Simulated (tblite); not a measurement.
**CH7BrGeSi (SMILES [CH3][GeH2][SiH2]Br) at IPEA1-xTB (ALPB benzaldehyde)**

What is the energy change on altering one bond length of CH7BrGeSi at IPEA1-xTB (ALPB benzaldehyde)? The job is set up through a Python script.

Program for the calculation: tblite 0.8.0.

5 further runs of the same task are left out: 1 that didn't finish, 4 set aside as unsound or not needed.

**1. The system as given**

CH7BrGeSi has 11 atoms, charge 0, and is taken as a singlet. As SMILES, `[CH3][GeH2][SiH2]Br`. Geometry: a GFN2-xTB relaxation, a rough one for these elements and not checked as a minimum. This is one conformer, not always the lowest.

Bond lengths: C1–Ge2 1.969 Å, Ge2–Si3 2.335 Å, Si3–Br4 2.222 Å, C1–H5 1.089 Å, C1–H6 1.087 Å, C1–H7 1.088 Å, Ge2–H8 1.508 Å, Ge2–H9 1.510 Å, Si3–H10 1.459 Å, Si3–H11 1.458 Å. Some angles: C1–Ge2–Si3 113.6°, Ge2–Si3–Br4 107.2°, C1–Ge2–H8 108.2°, C1–Ge2–H9 108.7°, Si3–Ge2–H8 111.7°, Si3–Ge2–H9 110.7°, Ge2–C1–H5 110.6°, Ge2–C1–H6 111.1°, Ge2–C1–H7 110.8°, Ge2–Si3–H10 114.6°.

**2. Energy and forces at IPEA1-xTB (ALPB benzaldehyde)**

The input, run.py:

```python
import json
import numpy as np
from tblite.interface import Calculator

symbols = ["C", "Ge", "Si", "Br", "H", "H", "H", "H", "H", "H", "H"]
numbers = np.array([6, 32, 14, 35, 1, 1, 1, 1, 1, 1, 1])
positions = np.array([
    [-1.188730, 1.334640, 0.126250],
    [-0.159380, -0.172060, 0.865590],
    [1.399060, -1.060710, -0.629230],
    [0.288460, -1.668660, -2.454730],
    [-1.741630, 1.022440, -0.757980],
    [-1.900430, 1.715440, 0.853640],
    [-0.528700, 2.151060, -0.160370],
    [-1.134500, -1.218480, 1.342870],
    [0.517800, 0.280540, 2.136700],
    [2.381040, -0.101700, -1.125230],
    [2.067020, -2.282520, -0.197500],
]) / 0.52917721

xtb = Calculator("IPEA1-xTB", numbers, positions, charge=0, uhf=0)
xtb.set("verbosity", 0)
xtb.add("alpb-solvation", "benzaldehyde")
wfn = xtb.singlepoint()

print(f"total energy: {wfn.get('energy') * 2625.4996:.8f} kJ/mol")
eps = np.atleast_2d(wfn.get("orbital-energies")) * 27.211386
occ = np.atleast_2d(wfn.get("orbital-occupations"))
filled = occ.sum(axis=0) if eps.shape[0] == 1 else occ[0]
homo = np.nonzero(filled > 0.5)[0].max()
print(f"HOMO {eps[0, homo]:.4f} eV")
if homo + 1 < eps.shape[1]:
    print(f"LUMO {eps[0, homo + 1]:.4f} eV, gap {eps[0, homo + 1] - eps[0, homo]:.4f} eV")
mu = wfn.get("dipole") * 2.541746
print(f"Dipole moment: {np.linalg.norm(mu):.4f} D, components " + " ".join(f"{c:.4f}" for c in mu))
q = wfn.get("charges")
g = wfn.get("gradient")
print("atom     charge      dE/dx        dE/dy        dE/dz   (Eh/bohr)")
for i, s in enumerate(symbols):
    print(f"{s:<2}{i + 1:<3} {q[i]:9.4f} {g[i, 0]:12.7f} {g[i, 1]:12.7f} {g[i, 2]:12.7f}")
print(f"gradient norm {np.linalg.norm(g):.6f} Eh/bohr")
out = {k: np.asarray(wfn.get(k)).tolist() for k in ("energy", "gradient", "charges", "dipole", "orbital-energies", "orbital-occupations")}
out.update(symbols=symbols, positions=(positions * 0.529177210903).tolist())
json.dump(out, open("results.json", "w"))
```

Command:

```
$ python run.py
```

The program printed:

```text
total energy: -38098.17205763 kJ/mol
HOMO -12.2285 eV
LUMO -7.0416 eV, gap 5.1869 eV
Dipole moment: 1.8748 D, components 0.3749 1.8339 -0.1059
atom     charge      dE/dx        dE/dy        dE/dz   (Eh/bohr)
C 1     -0.0288   -0.0009274    0.0028073   -0.0032078
Ge2     -0.5077   -0.0125367    0.0103408   -0.0033987
Si3      0.2522   -0.0021203    0.0045393    0.0039022
Br4     -0.0058    0.0033546    0.0008643    0.0023271
H 5      0.0813    0.0052594    0.0021384    0.0085064
H 6      0.0760    0.0081514   -0.0056624   -0.0059601
H 7      0.0819   -0.0060449   -0.0080607    0.0033515
H 8      0.0455   -0.0043658   -0.0041789   -0.0002836
H 9      0.0340    0.0059017    0.0018579    0.0020396
H 10    -0.0123    0.0029511    0.0023468   -0.0069490
H 11    -0.0164    0.0003768   -0.0069929   -0.0003275
gradient norm 0.029908 Eh/bohr
```

Wall time 0.14 s (1 thread of AMD EPYC 7R43 (Zen 3), shared host).

**3. The distorted shape**

The input, run.py:

```python
import json
import numpy as np
from tblite.interface import Calculator
from tblite.interface import symbols_to_numbers

geometry = """
C     -1.188730     1.334640     0.126250
Ge    -0.159380    -0.172060     0.865590
Si     1.399060    -1.060710    -0.629230
Br     0.288460    -1.668660    -2.454730
H     -1.741630     1.022440    -0.757980
H     -2.469911     2.020145     1.435675
H     -0.528700     2.151060    -0.160370
H     -1.134500    -1.218480     1.342870
H      0.517800     0.280540     2.136700
H      2.381040    -0.101700    -1.125230
H      2.067020    -2.282520    -0.197500
"""
lines = [l.split() for l in geometry.strip().splitlines()]
symbols = [l[0] for l in lines]
numbers = np.array(symbols_to_numbers(symbols))
positions = np.array([l[1:4] for l in lines], float) / 0.5291772

calc = Calculator("IPEA1-xTB", numbers, positions, charge=0, uhf=0)
calc.set("verbosity", 0)
calc.add("alpb-solvation", "benzaldehyde")
sp = calc.singlepoint()

print(f"Total energy: {sp.get('energy') * 2625.4996:.8f} kJ/mol")
eps = np.atleast_2d(sp.get("orbital-energies")) * 27.211386
occ = np.atleast_2d(sp.get("orbital-occupations"))
filled = occ.sum(axis=0) if eps.shape[0] == 1 else occ[0]
homo = np.nonzero(filled > 0.5)[0].max()
print(f"HOMO {eps[0, homo]:.4f} eV")
if homo + 1 < eps.shape[1]:
    print(f"LUMO {eps[0, homo + 1]:.4f} eV, gap {eps[0, homo + 1] - eps[0, homo]:.4f} eV")
mu = sp.get("dipole") * 2.541746
print(f"dipole: {np.linalg.norm(mu):.4f} D, components " + " ".join(f"{c:.4f}" for c in mu))
q = sp.get("charges")
g = sp.get("gradient")
print("atom     charge      dE/dx        dE/dy        dE/dz   (Eh/bohr)")
for i, s in enumerate(symbols):
    print(f"{s:<2}{i + 1:<3} {q[i]:9.4f} {g[i, 0]:12.7f} {g[i, 1]:12.7f} {g[i, 2]:12.7f}")
print(f"gradient norm {np.linalg.norm(g):.6f} Eh/bohr")
out = {k: np.asarray(sp.get(k)).tolist() for k in ("energy", "gradient", "charges", "dipole", "orbital-energies", "orbital-occupations")}
out.update(symbols=symbols, positions=(positions * 0.529177210903).tolist())
json.dump(out, open("results.json", "w"))
```

Command:

```
$ python run.py
```

The program printed:

```text
Total energy: -37721.64219575 kJ/mol
HOMO -12.0297 eV
LUMO -8.4341 eV, gap 3.5956 eV
dipole: 2.0587 D, components 1.6241 0.8864 -0.9027
atom     charge      dE/dx        dE/dy        dE/dz   (Eh/bohr)
C 1      0.0110    0.0217294   -0.0027022   -0.0392139
Ge2     -0.5048    0.0043860   -0.0048761   -0.0099483
Si3      0.2570   -0.0035931    0.0050709    0.0072961
Br4     -0.0074    0.0025905    0.0009035    0.0016688
H 5      0.0818    0.0142548   -0.0046199   -0.0031550
H 6      0.0463   -0.0512150    0.0267953    0.0537604
H 7      0.0822    0.0059401   -0.0122040   -0.0070421
H 8      0.0371   -0.0048535   -0.0047804    0.0006423
H 9      0.0254    0.0059133    0.0018712    0.0032396
H 10    -0.0128    0.0034508    0.0028883   -0.0072409
H 11    -0.0157    0.0013967   -0.0083465   -0.0000068
gradient norm 0.095921 Eh/bohr
```

Run time: 0.14 s. Hardware: 1 thread of AMD EPYC 7R43 (Zen 3), shared host.

**4. What came out**

Level: IPEA1-xTB (ALPB benzaldehyde).

| quantity | value |
| --- | --- |
| first shape: total energy | -14.51083 Eh |
| first shape: dipole moment | 1.87 D |
| first shape: HOMO energy | -12.23 eV |
| first shape: LUMO energy | -7.04 eV |
| first shape: HOMO–LUMO gap | 5.19 eV |
| first shape: largest force on an atom | 0.854 eV/Å |
| distorted shape: total energy | -14.36741 Eh |
| distorted shape: dipole moment | 2.06 D |
| distorted shape: HOMO energy | -12.03 eV |
| distorted shape: LUMO energy | -8.43 eV |
| distorted shape: HOMO–LUMO gap | 3.60 eV |
| distorted shape: largest force on an atom | 4.059 eV/Å |
| energy change with the C1–H6 bond stretched from 1.087 to 1.956 Å | 3.902 eV |

With the C1–H6 bond stretched from 1.087 to 1.956 Å the energy rises by 3.90 eV (377 kJ/mol). The first shape isn't relaxed at this level, so the change isn't measured from a minimum. The largest force (first shape) is 0.85 eV/Å: the shape isn't a stationary point for this species at this level.
